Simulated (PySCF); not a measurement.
# C₂H₇NOSi₂: core binding energies at several levels of theory, part 2 of 4

PySCF 2.14.0. Atoms count from 0. Earlier steps stand in the parts before.

## (5) Core holes by ΔSCF: PBE0, X2C

Job settings and geometry (Å):

```
{"job": {"kind": "xps", "xc": "PBE0"}, "charge": 0, "multiplicity": 1}
C     -2.671677    -0.144469     0.048553
O     -1.367810     0.370855    -0.018584
Si     0.013111    -0.556534     0.066571
Si     1.765823     0.981213    -0.153739
C      3.346442     0.006972    -0.019467
N      4.299376    -0.648445     0.072697
H     -3.383615     0.690511    -0.028548
H     -2.859286    -0.667641     1.004155
H     -2.879292    -0.848730    -0.778054
H      0.067324    -1.569921    -1.034430
H      0.113752    -1.276995     1.375025
H      1.785057     1.993442     0.939474
H      1.777807     1.654156    -1.483403
```

Method: delta-SCF UKS PBE0, pcX-2 on the ionised atom, pcseg-1 elsewhere, spin-free X2C.

The program printed:

```text
ground state, core basis on atom 0 (C), 158 functions
  cycle   1  E = -789.98162152  |g| = 6.34e-01
  cycle   2  E = -789.76448548  |g| = 1.20e+00
  cycle   3  E = -790.06229161  |g| = 1.51e-01
  cycle   4  E = -790.06531007  |g| = 9.65e-02
  cycle   5  E = -790.06725710  |g| = 1.29e-02
  cycle   6  E = -790.06730336  |g| = 2.83e-03
  cycle   7  E = -790.06730535  |g| = 4.30e-04
  E(ground) = -790.06771110 Eh
hole in C 1s of atom 0
  cycle   1  E = -778.78540822  |g| = 1.50e+00
  cycle   2  E = -777.30537896  |g| = 2.14e+00
  cycle   3  E = -779.18480782  |g| = 5.47e-01
  cycle   4  E = -779.27829474  |g| = 3.63e-01
  cycle   5  E = -779.32159611  |g| = 1.29e-01
  cycle   6  E = -779.32596958  |g| = 8.80e-02
  cycle   7  E = -779.32927175  |g| = 8.58e-03
  cycle   8  E = -779.32931259  |g| = 2.88e-03
  cycle   9  E = -779.32932106  |g| = 1.18e-03
  cycle  10  E = -779.32932319  |g| = 4.91e-04
  E(ion) = -779.32967855 Eh   <S^2> = 0.7648   hole on atom = 1.000   binding energy = 292.197 eV
ground state, core basis on atom 1 (O), 158 functions
  cycle   1  E = -790.09884675  |g| = 9.21e-02
  cycle   2  E = -790.09864973  |g| = 4.63e-02
  cycle   3  E = -790.09867092  |g| = 4.56e-02
  cycle   4  E = -790.09902011  |g| = 2.52e-03
  cycle   5  E = -790.09902132  |g| = 7.53e-04
  cycle   6  E = -790.09901992  |g| = 3.42e-04
  E(ground) = -790.09887496 Eh
hole in O 1s of atom 1
  cycle   1  E = -769.50961227  |g| = 2.24e+00
  cycle   2  E = -769.23113682  |g| = 2.09e+00
  cycle   3  E = -770.30875082  |g| = 3.09e-01
  cycle   4  E = -770.32977563  |g| = 1.40e-01
  cycle   5  E = -770.33589162  |g| = 7.93e-02
  cycle   6  E = -770.33860885  |g| = 9.60e-03
  cycle   7  E = -770.33865841  |g| = 1.92e-03
  cycle   8  E = -770.33866274  |g| = 5.54e-04
  cycle   9  E = -770.33866242  |g| = 1.94e-04
  E(ion) = -770.33836350 Eh   <S^2> = 0.7583   hole on atom = 1.000   binding energy = 537.711 eV
ground state, core basis on atom 2 (Si), 169 functions
  cycle   1  E = -790.13747807  |g| = 2.16e-01
  cycle   2  E = -790.13673129  |g| = 9.10e-02
  cycle   3  E = -790.13651722  |g| = 9.45e-02
  cycle   4  E = -790.13815498  |g| = 8.53e-03
  cycle   5  E = -790.13816279  |g| = 4.45e-03
  cycle   6  E = -790.13816735  |g| = 4.59e-04
  E(ground) = -790.13831779 Eh
hole in Si 1s of atom 2
  cycle   1  E = -721.24493229  |g| = 4.38e+00
  cycle   2  E = -721.61634549  |g| = 1.93e+00
  cycle   3  E = -722.10506374  |g| = 6.75e-01
  cycle   4  E = -722.25517119  |g| = 4.14e-01
  cycle   5  E = -722.31562990  |g| = 1.69e-01
  cycle   6  E = -722.32804082  |g| = 5.47e-02
  cycle   7  E = -722.32925200  |g| = 9.91e-03
  cycle   8  E = -722.32929407  |g| = 2.55e-03
  cycle   9  E = -722.32929720  |g| = 3.77e-04
  E(ion) = -722.32948245 Eh   <S^2> = 0.7519   hole on atom = 1.000   binding energy = 1845.172 eV
hole in Si 2p of atom 2
  cycle   1  E = -785.85900775  |g| = 1.23e+00
  cycle   2  E = -785.87515269  |g| = 9.64e-01
  cycle   3  E = -786.15928316  |g| = 2.73e-01
  cycle   4  E = -786.18248265  |g| = 1.60e-01
  cycle   5  E = -786.19175688  |g| = 6.27e-02
  cycle   6  E = -786.19333694  |g| = 2.39e-02
  cycle   7  E = -786.19358554  |g| = 2.41e-03
  cycle   8  E = -786.19358884  |g| = 7.79e-04
  cycle   9  E = -786.19358883  |g| = 2.34e-04
  E(ion) = -786.19376310 Eh   <S^2> = 0.7527   hole on atom = 1.002   binding energy = 107.337 eV
  2p3/2 = 107.157 eV   2p1/2 = 107.775 eV
ground state, core basis on atom 3 (Si), 169 functions
  cycle   1  E = -790.13111364  |g| = 2.08e-01
  cycle   2  E = -790.13105581  |g| = 3.35e-02
  cycle   3  E = -790.13044862  |g| = 6.09e-02
  cycle   4  E = -790.13123406  |g| = 1.12e-02
  cycle   5  E = -790.13125775  |g| = 2.85e-03
  cycle   6  E = -790.13125824  |g| = 2.87e-04
  E(ground) = -790.13177084 Eh
hole in Si 1s of atom 3
  cycle   1  E = -721.23893850  |g| = 4.38e+00
  cycle   2  E = -721.53277569  |g| = 1.96e+00
  cycle   3  E = -721.77792636  |g| = 1.06e+00
  cycle   4  E = -722.15688728  |g| = 6.09e-01
  cycle   5  E = -722.31550243  |g| = 1.26e-01
  cycle   6  E = -722.32342618  |g| = 2.29e-02
  cycle   7  E = -722.32371898  |g| = 6.14e-03
  cycle   8  E = -722.32373806  |g| = 2.16e-03
  cycle   9  E = -722.32374049  |g| = 6.64e-04
  cycle  10  E = -722.32374042  |g| = 1.74e-04
  E(ion) = -722.32428358 Eh   <S^2> = 0.7519   hole on atom = 1.000   binding energy = 1845.136 eV
hole in Si 2p of atom 3
  cycle   1  E = -785.84832058  |g| = 1.22e+00
  cycle   2  E = -785.77688746  |g| = 1.04e+00
  cycle   3  E = -786.01617779  |g| = 6.03e-01
  cycle   4  E = -786.17374075  |g| = 1.33e-01
  cycle   5  E = -786.18074841  |g| = 4.12e-02
  cycle   6  E = -786.18170550  |g| = 7.66e-03
  cycle   7  E = -786.18174114  |g| = 1.30e-03
  cycle   8  E = -786.18174238  |g| = 8.47e-04
  cycle   9  E = -786.18174158  |g| = 3.44e-04
  E(ion) = -786.18227076 Eh   <S^2> = 0.7525   hole on atom = 1.002   binding energy = 107.471 eV
  2p3/2 = 107.226 eV   2p1/2 = 107.844 eV
ground state, core basis on atom 4 (C), 158 functions
  cycle   1  E = -790.07124767  |g| = 6.05e-02
  cycle   2  E = -790.07100511  |g| = 3.90e-02
  cycle   3  E = -790.07078576  |g| = 5.05e-02
  cycle   4  E = -790.07134333  |g| = 3.74e-03
  cycle   5  E = -790.07134611  |g| = 2.38e-04
  E(ground) = -790.07175018 Eh
hole in C 1s of atom 4
  cycle   1  E = -778.82057805  |g| = 1.51e+00
  cycle   2  E = -772.21480247  |g| = 2.83e+00
  cycle   3  E = -776.56119512  |g| = 2.19e+00
  cycle   4  E = -779.21751372  |g| = 5.13e-01
  cycle   5  E = -779.25974080  |g| = 4.63e-01
  cycle   6  E = -779.35954996  |g| = 1.02e-01
  cycle   7  E = -779.36457140  |g| = 1.92e-02
  cycle   8  E = -779.36480351  |g| = 1.07e-02
  cycle   9  E = -779.36489549  |g| = 4.57e-03
  cycle  10  E = -779.36496312  |g| = 2.72e-03
  cycle  11  E = -779.36499997  |g| = 8.59e-04
  cycle  12  E = -779.36500296  |g| = 1.89e-04
  E(ion) = -779.36533986 Eh   <S^2> = 0.7998   hole on atom = 1.000   binding energy = 291.336 eV
ground state, core basis on atom 5 (N), 158 functions
  cycle   1  E = -790.07897161  |g| = 7.80e-02
  cycle   2  E = -790.07778157  |g| = 8.17e-02
  cycle   3  E = -790.07852194  |g| = 5.67e-02
  cycle   4  E = -790.07921418  |g| = 8.83e-04
  cycle   5  E = -790.07921516  |g| = 2.72e-04
  E(ground) = -790.07955027 Eh
hole in N 1s of atom 5
  cycle   1  E = -774.50608820  |g| = 1.85e+00
  cycle   2  E = -769.05906153  |g| = 2.97e+00
  cycle   3  E = -774.24593857  |g| = 1.34e+00
  cycle   4  E = -775.07464228  |g| = 5.43e-01
  cycle   5  E = -775.17326910  |g| = 3.03e-01
  cycle   6  E = -775.20551510  |g| = 6.19e-02
  cycle   7  E = -775.20759377  |g| = 3.33e-02
  cycle   8  E = -775.20807504  |g| = 6.63e-03
  cycle   9  E = -775.20813252  |g| = 3.57e-03
  cycle  10  E = -775.20815643  |g| = 1.86e-03
  cycle  11  E = -775.20816607  |g| = 1.13e-03
  cycle  12  E = -775.20816775  |g| = 2.46e-04
  E(ion) = -775.20847679 Eh   <S^2> = 0.7892   hole on atom = 1.000   binding energy = 404.663 eV
```

Run time: 78 s. Hardware: 1 thread of Arm Neoverse V1, shared host; peak memory 0.73 GiB.

Binding energies by hole, beside the orbital energy of the ground state; the difference holds orbital relaxation and, for a density functional, its self-interaction error:

| hole | stands for | environment | ΔSCF (eV; 2p as the shell's mean) | −ε (eV) | ⟨S²⟩ |
| --- | --- | --- | --- | --- | --- |
| C1s on C0 | C0 | methyl carbon bonded to O | 292.20 | 280.0 | 0.765 |
| O1s on O1 | O1 | oxygen bonded to C, Si | 537.71 | 523.4 | 0.758 |
| Si1s on Si2 | Si2 | silicon bonded to O, Si, 2 H | 1845.17 | 1807.6 | 0.752 |
| Si2p on Si2 | Si2 | silicon bonded to O, Si, 2 H | 107.36 | 100.5 | 0.753 |
| Si1s on Si3 | Si3 | silicon bonded to C, Si, 2 H | 1845.14 | 1807.6 | 0.752 |
| Si2p on Si3 | Si3 | silicon bonded to C, Si, 2 H | 107.43 | 100.5 | 0.753 |
| C1s on C4 | C4 | nitrile carbon | 291.34 | 279.2 | 0.800 |
| N1s on N5 | N5 | nitrile nitrogen | 404.66 | 391.9 | 0.789 |

With the spin-orbit splitting: Si2 2p3/2 107.16, 2p1/2 107.77 eV; Si3 2p3/2 107.23, 2p1/2 107.84 eV. The table gives each 2p level as the mean over the whole 2p shell (two parts 2p3/2, one part 2p1/2), which differs a little from the single hole in the log.

## (6) Core holes by ΔSCF: PBE, X2C

The job, as its differences from that of step 5:

```diff
@@ -1,2 +1,2 @@
-{"job": {"kind": "xps", "xc": "PBE0"}, "charge": 0, "multiplicity": 1}
+{"job": {"kind": "xps", "xc": "PBE"}, "charge": 0, "multiplicity": 1}
 C     -2.671677    -0.144469     0.048553
```

With the program's defaults for keys left out, this is: delta-SCF UKS PBE, pcX-2 on the ionised atom, pcseg-1 elsewhere, spin-free X2C.

The program printed:

```text
ground state, core basis on atom 0 (C), 158 functions
  cycle   1  E = -789.90135602  |g| = 7.18e-01
  cycle   2  E = -789.23653629  |g| = 1.89e+00
  cycle   3  E = -789.99733805  |g| = 2.38e-01
  cycle   4  E = -789.99885183  |g| = 2.32e-01
  cycle   5  E = -790.01023545  |g| = 5.35e-02
  cycle   6  E = -790.01092435  |g| = 1.16e-02
  cycle   7  E = -790.01095933  |g| = 2.09e-03
  cycle   8  E = -790.01096362  |g| = 7.41e-04
  cycle   9  E = -790.01096328  |g| = 8.42e-05
  E(ground) = -790.01143611 Eh
hole in C 1s of atom 0
  cycle   1  E = -778.74261428  |g| = 1.51e+00
  cycle   2  E = -770.56778648  |g| = 3.38e+00
  cycle   3  E = -769.44051893  |g| = 2.93e+00
  cycle   4  E = -779.04922804  |g| = 7.42e-01
  cycle   5  E = -778.79114025  |g| = 9.88e-01
  cycle   6  E = -779.20993127  |g| = 4.12e-01
  cycle   7  E = -779.28684932  |g| = 6.66e-02
  cycle   8  E = -779.28862292  |g| = 3.62e-02
  cycle   9  E = -779.28914639  |g| = 1.41e-02
  cycle  10  E = -779.28925328  |g| = 3.65e-03
  cycle  11  E = -779.28926208  |g| = 8.21e-04
  cycle  12  E = -779.28926287  |g| = 2.64e-04
  E(ion) = -779.28966951 Eh   <S^2> = 0.7622   hole on atom = 1.000   binding energy = 291.754 eV
ground state, core basis on atom 1 (O), 158 functions
  cycle   1  E = -790.04154897  |g| = 1.15e-01
  cycle   2  E = -790.04067065  |g| = 7.99e-02
  cycle   3  E = -790.04040889  |g| = 8.92e-02
  cycle   4  E = -790.04178415  |g| = 6.43e-03
  cycle   5  E = -790.04178849  |g| = 4.82e-03
  cycle   6  E = -790.04179545  |g| = 7.00e-04
  cycle   7  E = -790.04179574  |g| = 1.39e-04
  E(ground) = -790.04157885 Eh
hole in O 1s of atom 1
  cycle   1  E = -769.46013488  |g| = 2.25e+00
  cycle   2  E = -765.32940108  |g| = 3.18e+00
  cycle   3  E = -760.74874115  |g| = 2.56e+00
  cycle   4  E = -770.09642622  |g| = 5.79e-01
  cycle   5  E = -769.74858431  |g| = 1.04e+00
  cycle   6  E = -770.28107373  |g| = 1.57e-01
  cycle   7  E = -770.29029412  |g| = 3.70e-02
  cycle   8  E = -770.29090541  |g| = 1.69e-02
  cycle   9  E = -770.29104912  |g| = 4.80e-03
  cycle  10  E = -770.29105959  |g| = 1.76e-03
  cycle  11  E = -770.29106162  |g| = 5.68e-04
  cycle  12  E = -770.29106207  |g| = 1.17e-04
  E(ion) = -770.29063473 Eh   <S^2> = 0.7566   hole on atom = 1.000   binding energy = 537.451 eV
ground state, core basis on atom 2 (Si), 169 functions
  cycle   1  E = -790.08111795  |g| = 2.73e-01
  cycle   2  E = -790.07917221  |g| = 1.25e-01
  cycle   3  E = -790.07580031  |g| = 1.80e-01
  cycle   4  E = -790.08181038  |g| = 2.19e-02
  cycle   5  E = -790.08185650  |g| = 1.45e-02
  cycle   6  E = -790.08190276  |g| = 2.21e-03
  cycle   7  E = -790.08190241  |g| = 3.26e-04
  E(ground) = -790.08208592 Eh
hole in Si 1s of atom 2
  cycle   1  E = -721.22320651  |g| = 4.42e+00
  cycle   2  E = -718.46779785  |g| = 2.94e+00
  cycle   3  E = -710.28387193  |g| = 3.53e+00
  cycle   4  E = -721.11213946  |g| = 1.56e+00
  cycle   5  E = -721.88676306  |g| = 9.88e-01
  cycle   6  E = -722.14127438  |g| = 6.22e-01
  cycle   7  E = -722.31144058  |g| = 9.13e-02
  cycle   8  E = -722.31400659  |g| = 8.73e-02
  cycle   9  E = -722.31723317  |g| = 1.38e-02
  cycle  10  E = -722.31733880  |g| = 5.59e-03
  cycle  11  E = -722.31735407  |g| = 1.96e-03
  cycle  12  E = -722.31735628  |g| = 3.91e-04
  E(ion) = -722.31759266 Eh   <S^2> = 0.7515   hole on atom = 1.000   binding energy = 1843.966 eV
hole in Si 2p of atom 2
  cycle   1  E = -785.81139340  |g| = 1.23e+00
  cycle   2  E = -783.27215737  |g| = 2.03e+00
  cycle   3  E = -785.20112852  |g| = 1.32e+00
  cycle   4  E = -786.08989280  |g| = 2.97e-01
  cycle   5  E = -786.09848165  |g| = 3.21e-01
  cycle   6  E = -786.14729479  |g| = 4.87e-02
  cycle   7  E = -786.14825456  |g| = 2.49e-02
  cycle   8  E = -786.14854874  |g| = 1.05e-02
  cycle   9  E = -786.14859201  |g| = 1.56e-03
  cycle  10  E = -786.14859198  |g| = 4.81e-04
  E(ion) = -786.14881710 Eh   <S^2> = 0.7517   hole on atom = 1.002   binding energy = 107.030 eV
  2p3/2 = 106.788 eV   2p1/2 = 107.413 eV
ground state, core basis on atom 3 (Si), 169 functions
  cycle   1  E = -790.07498661  |g| = 2.67e-01
  cycle   2  E = -790.07447230  |g| = 6.40e-02
  cycle   3  E = -790.06896296  |g| = 1.67e-01
  cycle   4  E = -790.07508124  |g| = 3.06e-02
  cycle   5  E = -790.07525353  |g| = 9.79e-03
  cycle   6  E = -790.07527280  |g| = 1.60e-03
  cycle   7  E = -790.07527349  |g| = 2.07e-04
  E(ground) = -790.07590492 Eh
hole in Si 1s of atom 3
  cycle   1  E = -721.21753934  |g| = 4.42e+00
  cycle   2  E = -718.79208352  |g| = 2.94e+00
  cycle   3  E = -711.19817069  |g| = 3.23e+00
  cycle   4  E = -722.12851283  |g| = 5.77e-01
  cycle   5  E = -722.17737078  |g| = 4.95e-01
  cycle   6  E = -722.28967957  |g| = 2.20e-01
  cycle   7  E = -722.30930401  |g| = 6.97e-02
  cycle   8  E = -722.31145371  |g| = 2.42e-02
  cycle   9  E = -722.31177884  |g| = 1.06e-02
  cycle  10  E = -722.31182200  |g| = 3.18e-03
  cycle  11  E = -722.31182647  |g| = 9.28e-04
  cycle  12  E = -722.31182792  |g| = 1.58e-04
  E(ion) = -722.31251016 Eh   <S^2> = 0.7515   hole on atom = 1.000   binding energy = 1843.936 eV
hole in Si 2p of atom 3
  cycle   1  E = -785.80283618  |g| = 1.23e+00
  cycle   2  E = -783.45375911  |g| = 2.02e+00
  cycle   3  E = -785.44265268  |g| = 1.19e+00
  cycle   4  E = -786.05466061  |g| = 3.85e-01
  cycle   5  E = -786.09231618  |g| = 3.31e-01
  cycle   6  E = -786.13280007  |g| = 1.20e-01
  cycle   7  E = -786.13923892  |g| = 2.62e-02
  cycle   8  E = -786.13953213  |g| = 7.57e-03
  cycle   9  E = -786.13956199  |g| = 1.47e-03
  cycle  10  E = -786.13956331  |g| = 3.87e-04
  E(ion) = -786.14022543 Eh   <S^2> = 0.7516   hole on atom = 1.002   binding energy = 107.095 eV
  2p3/2 = 106.843 eV   2p1/2 = 107.468 eV
ground state, core basis on atom 4 (C), 158 functions
  cycle   1  E = -790.01442866  |g| = 7.59e-02
  cycle   2  E = -790.01324484  |g| = 7.72e-02
  cycle   3  E = -790.01242205  |g| = 9.90e-02
  cycle   4  E = -790.01457362  |g| = 1.05e-02
  cycle   5  E = -790.01460865  |g| = 1.31e-03
  cycle   6  E = -790.01461002  |g| = 6.11e-04
  cycle   7  E = -790.01461227  |g| = 1.53e-04
  E(ground) = -790.01510179 Eh
hole in C 1s of atom 4
  cycle   1  E = -778.77883125  |g| = 1.52e+00
  cycle   2  E = -771.32627816  |g| = 3.12e+00
  cycle   3  E = -773.88569120  |g| = 2.31e+00
  cycle   4  E = -779.02878786  |g| = 8.36e-01
  cycle   5  E = -779.13397969  |g| = 6.73e-01
  cycle   6  E = -775.29319154  |g| = 2.15e+00
  cycle   7  E = -775.95624468  |g| = 1.93e+00
  cycle   8  E = -776.18673671  |g| = 1.85e+00
  cycle   9  E = -776.01467479  |g| = 1.88e+00
  cycle  10  E = -775.95444743  |g| = 1.90e+00
  cycle  11  E = -775.95445352  |g| = 1.90e+00
  cycle  12  E = -775.97367959  |g| = 1.90e+00
  cycle  13  E = -775.98203861  |g| = 1.90e+00
  cycle  14  E = -778.35337953  |g| = 1.11e+00
  cycle  15  E = -778.66070275  |g| = 1.21e+00
  cycle  16  E = -778.75288164  |g| = 9.65e-01
  cycle  17  E = -779.28963470  |g| = 2.00e-01
  cycle  18  E = -779.32244036  |g| = 1.01e-01
  cycle  19  E = -779.32571927  |g| = 5.17e-02
  cycle  20  E = -779.32748088  |g| = 1.66e-02
  cycle  21  E = -779.32765357  |g| = 4.86e-03
  cycle  22  E = -779.32767050  |g| = 1.10e-03
  cycle  23  E = -779.32767109  |g| = 5.10e-04
  cycle  24  E = -779.32767165  |g| = 2.53e-04
  E(ion) = -779.32809038 Eh   <S^2> = 0.7765   hole on atom = 1.000   binding energy = 290.808 eV
ground state, core basis on atom 5 (N), 158 functions
  cycle   1  E = -790.02234797  |g| = 9.80e-02
  cycle   2  E = -790.01749139  |g| = 1.55e-01
  cycle   3  E = -790.02068329  |g| = 9.69e-02
  cycle   4  E = -790.02274501  |g| = 1.99e-03
  cycle   5  E = -790.02274582  |g| = 8.44e-04
  cycle   6  E = -790.02274469  |g| = 2.42e-04
  E(ground) = -790.02313935 Eh
hole in N 1s of atom 5
  cycle   1  E = -774.46584812  |g| = 1.86e+00
  cycle   2  E = -767.91775612  |g| = 3.20e+00
  cycle   3  E = -771.71172854  |g| = 2.21e+00
  cycle   4  E = -775.11960192  |g| = 2.79e-01
  cycle   5  E = -775.14900104  |g| = 2.07e-01
  cycle   6  E = -775.16739180  |g| = 6.59e-02
  cycle   7  E = -775.16931272  |g| = 1.80e-02
  cycle   8  E = -775.16943256  |g| = 8.48e-03
  cycle   9  E = -775.16945967  |g| = 1.78e-03
  cycle  10  E = -775.16946249  |g| = 9.64e-04
  cycle  11  E = -775.16946306  |g| = 3.88e-04
  E(ion) = -775.16983217 Eh   <S^2> = 0.7759   hole on atom = 1.000   binding energy = 404.179 eV
```

Run time: 38 s. Hardware: 1 thread of Arm Neoverse V1, shared host; peak memory 0.58 GiB.

The holes in one table. −ε is the ground-state orbital energy:

| hole | stands for | environment | ΔSCF (eV; 2p as the shell's mean) | −ε (eV) | ⟨S²⟩ |
| --- | --- | --- | --- | --- | --- |
| C1s on C0 | C0 | methyl carbon bonded to O | 291.75 | 270.8 | 0.762 |
| O1s on O1 | O1 | oxygen bonded to C, Si | 537.45 | 511.0 | 0.757 |
| Si1s on Si2 | Si2 | silicon bonded to O, Si, 2 H | 1843.97 | 1784.4 | 0.751 |
| Si2p on Si2 | Si2 | silicon bonded to O, Si, 2 H | 107.00 | 94.9 | 0.752 |
| Si1s on Si3 | Si3 | silicon bonded to C, Si, 2 H | 1843.94 | 1784.4 | 0.751 |
| Si2p on Si3 | Si3 | silicon bonded to C, Si, 2 H | 107.05 | 95.0 | 0.752 |
| C1s on C4 | C4 | nitrile carbon | 290.81 | 269.8 | 0.777 |
| N1s on N5 | N5 | nitrile nitrogen | 404.18 | 380.9 | 0.776 |

With the spin-orbit splitting: Si2 2p3/2 106.79, 2p1/2 107.41 eV; Si3 2p3/2 106.84, 2p1/2 107.47 eV. The table gives each 2p level as the mean over the whole 2p shell (two parts 2p3/2, one part 2p1/2), which differs a little from the single hole in the log.

(Part 2 of 4 ends here.)
